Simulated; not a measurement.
# BaAu2: a listed cell, distorted in several ways

How do energy, forces, pressure and gap of BaAu2 change under swapped elements, distortions that keep the symmetry, other functionals? Each case is one self-consistent run.

Program: an electronic-structure code. Level of theory: DFT PBEsol, scalar-relativistic, plane waves, PAW. These are calculated values, not measurements.

1 further run of the same task is left out (set aside as unsound or not needed).

### Step 1. Starting point

Symmetry: P6/mmm, No. 191, hexagonal system. The conventional cell has a = 4.804 Å, b = 4.804 Å, c = 4.119 Å, α = 90.00°, β = 90.00°, γ = 120.00°. Ba (site symmetry 6/mmm) has 12 Au at 3.45 Å as nearest neighbours. Au (site symmetry -6m2) has 3 Au at 2.77 Å as nearest neighbours.

Structure file:

```
CELL_PARAMETERS angstrom
4.80400 0.00000 0.00000
-2.40200 4.16039 0.00000
0.00000 0.00000 4.11900
ATOMIC_POSITIONS crystal
Ba 0.00000 0.00000 0.00000
Au 0.33333 0.66667 0.50000
Au 0.66667 0.33333 0.50000
```

The structure comes from the Crystallography Open Database.

### Step 2. One element swapped, cell strained: Au → Re, first probe

The change: Re takes all sites of Au, and lengths are scaled by 1.037 as a first guess of the size; strain xx, yy, zz, yz, xz, xy = -2.9, -2.9, -5.9, +0.0, +0.0, +0.0 %.

Contents of input.yaml:

```yaml
crystal:
  lattice:
    - [4.8391893011, 0.0, 0.0]
    - [-2.4195946505, 4.1908608685, 0.0]
    - [0.0, 0.0, 4.0210329259]
  atoms:
    - { symbol: Ba, position: [0.0, 0.0, 0.0] }
    - { symbol: Re, position: [0.3333333333, 0.6666666667, 0.5] }
    - { symbol: Re, position: [0.6666666667, 0.3333333333, 0.5] }
basis:
  ecutwfc: 420
kpoints:
  mp_grid: { grid: [6, 6, 4] }
hamiltonian:
  xc: pbesol
scf:
  occupations: { method: gaussian, width: 0.1 }
output:
  forces: true
  stress: true
  eigenvalues: true
```

Launch:

```console
$ dft run input.yaml --threads 1 --pin off --max-ram 1331MiB --backend cpu --events-out ev --progress --plain --runs-dir out
```

### Step 3. Substitution of an element, cell strained: Au → Re

input.yaml: that of step 2 with these lines changed.

```diff
@@ -12,3 +12,3 @@
 kpoints:
-  mp_grid: { grid: [6, 6, 4] }
+  mp_grid: { grid: [12, 12, 10] }
 hamiltonian:
@@ -21 +21,2 @@
   eigenvalues: true
+  populations: true
```

### Step 4. A distortion that keeps the symmetry

Contents of input.yaml:

```yaml
crystal:
  lattice:
    - [4.8841324634, 0.0, 0.0]
    - [-2.4420662317, 4.2297827888, 0.0]
    - [0.0, 0.0, 4.43484492]
  atoms:
    - { symbol: Ba, position: [0.0, 0.0, 0.0] }
    - { symbol: Au, position: [0.3333333333, 0.6666666667, 0.5] }
    - { symbol: Au, position: [0.6666666667, 0.3333333333, 0.5] }
basis:
  ecutwfc: 420
kpoints:
  mp_grid: { grid: [12, 12, 10] }
hamiltonian:
  xc: pbesol
scf:
  occupations: { method: gaussian, width: 0.1 }
output:
  forces: true
  stress: true
  eigenvalues: true
```

### Step 5. Another functional, on a distorted cell: LDA

input.yaml: that of step 4 with these lines changed.

```diff
@@ -2,5 +2,5 @@
   lattice:
-    - [4.8841324634, 0.0, 0.0]
-    - [-2.4420662317, 4.2297827888, 0.0]
-    - [0.0, 0.0, 4.43484492]
+    - [4.7361211706, 0.0, 0.0]
+    - [-2.3680605853, 4.1016012492, 0.0]
+    - [0.0, 0.0, 3.81365853]
   atoms:
@@ -14,3 +14,3 @@
 hamiltonian:
-  xc: pbesol
+  xc: lda
 scf:
@@ -21 +21,2 @@
   eigenvalues: true
+  populations: true
```

### Step 6. A change within the space group

input.yaml: that of step 5 with these lines changed.

```diff
@@ -2,5 +2,5 @@
   lattice:
-    - [4.7361211706, 0.0, 0.0]
-    - [-2.3680605853, 4.1016012492, 0.0]
-    - [0.0, 0.0, 3.81365853]
+    - [4.6424911771, 0.0, 0.0]
+    - [-2.3212455886, 4.0205152963, 0.0]
+    - [0.0, 0.0, 4.35122922]
   atoms:
@@ -14,3 +14,3 @@
 hamiltonian:
-  xc: lda
+  xc: pbesol
 scf:
```

What does the calculation give? Wanted: for each run, case; energy; pressure; largest force.

As calculated:

| step | case | energy (meV/atom) | pressure (GPa) | largest force (eV/Å) | gap on the mesh (eV) |
| --- | --- | --- | --- | --- | --- |
| 3 | substitution of an element, cell strained: Au → Re | n/a | -16.4 | 0.00 | 0.00 |
| 4 | a distortion that keeps the symmetry | +0.0 | -4.6 | 0.00 | 0.00 |
| 5 | another functional, on a distorted cell: LDA | n/a | 2.6 | 0.00 | 0.00 |
| 6 | a change within the space group | -31.6 | 2.1 | 0.00 | 0.00 |

Energies are counted from step 4, with the smearing taken to zero. Other atoms or functionals have another zero of energy (n/a). A gap of 0.00 means none on the mesh at this level.

What this shows: The distorted cells of the listed formula and level show no gap on the mesh. The runs treat Au, Re without spin-orbit coupling.

Wall time of the runs with 3 atoms in the input: PBEsol single point (4 runs), 3.1 to 23 s each; LDA single point, 21 s. They ran on one thread (processor not recorded). The times give a sense of scale, and aren't a controlled comparison. The program was a development build.
